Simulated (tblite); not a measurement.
# C6H13BBrP: the cost of one run

The runs use tblite 0.8.0 and PySCF 2.14.0, with density-fitted response routines of our own; the level of theory stands in each step. All values are computed, except where a source is named. Atoms count from 0, in the outputs and in this text.

### Step 1. The starting structure

22 atoms, charge 0, multiplicity 1; geometry from: force field or distance geometry start.

Bonds of the start (Å): C0–C1 1.34, C1–C2 1.51, C1–C3 1.51, C3–C4 1.51, C4–C5 1.34, C4–B6 1.60, B6–P7 1.91, B6–Br8 2.02, C0–H9 1.10, C0–H10 1.08, C2–H11 1.11, C2–H12 1.11, C2–H13 1.12, C3–H14 1.11, C3–H15 1.09, C5–H16 1.08, C5–H17 1.09, B6–H18 1.19, P7–H19 1.41, P7–H20 1.41, P7–H21 1.41.

### Step 2. Geometry optimisation with GFN2-xTB

Job settings and geometry (Å):

```
{"job": {"kind": "relax", "xc": "GFN2-xTB", "basis": "xTB"}, "charge": 0, "multiplicity": 1}
C     -1.543100     1.209500     0.827900
C     -1.620000    -0.059100     0.410700
C     -2.316600    -1.083200     1.276700
C     -0.969200    -0.467800    -0.890400
C      0.531900    -0.559800    -0.722100
C      1.074600    -1.591100    -0.068800
B      1.459100     0.584000    -1.357500
P      2.430200     1.479900     0.018400
Br     2.750700    -0.208200    -2.687300
H     -2.012400     1.519000     1.769300
H     -1.045400     1.961400     0.230400
H     -2.281700    -2.094900     0.821800
H     -1.856200    -1.123800     2.286400
H     -3.388800    -0.795200     1.384600
H     -1.358800    -1.452700    -1.217000
H     -1.255500     0.250800    -1.663300
H      0.455500    -2.364600     0.365900
H      2.154000    -1.680600     0.059200
H      0.792100     1.392700    -1.915700
H      3.507500     0.675200     0.439900
H      2.910200     2.703900    -0.479300
H      1.571600     1.723800     1.109200
```

On the command line:

```
OMP_NUM_THREADS=1 python probes_run.py task.json out
```

One launch serves the whole session: the jobs run in the order shown.

Q: Estimate the wall time of this first job on 1 thread of Arm Neoverse N1, shared host.

About 4.3 s.
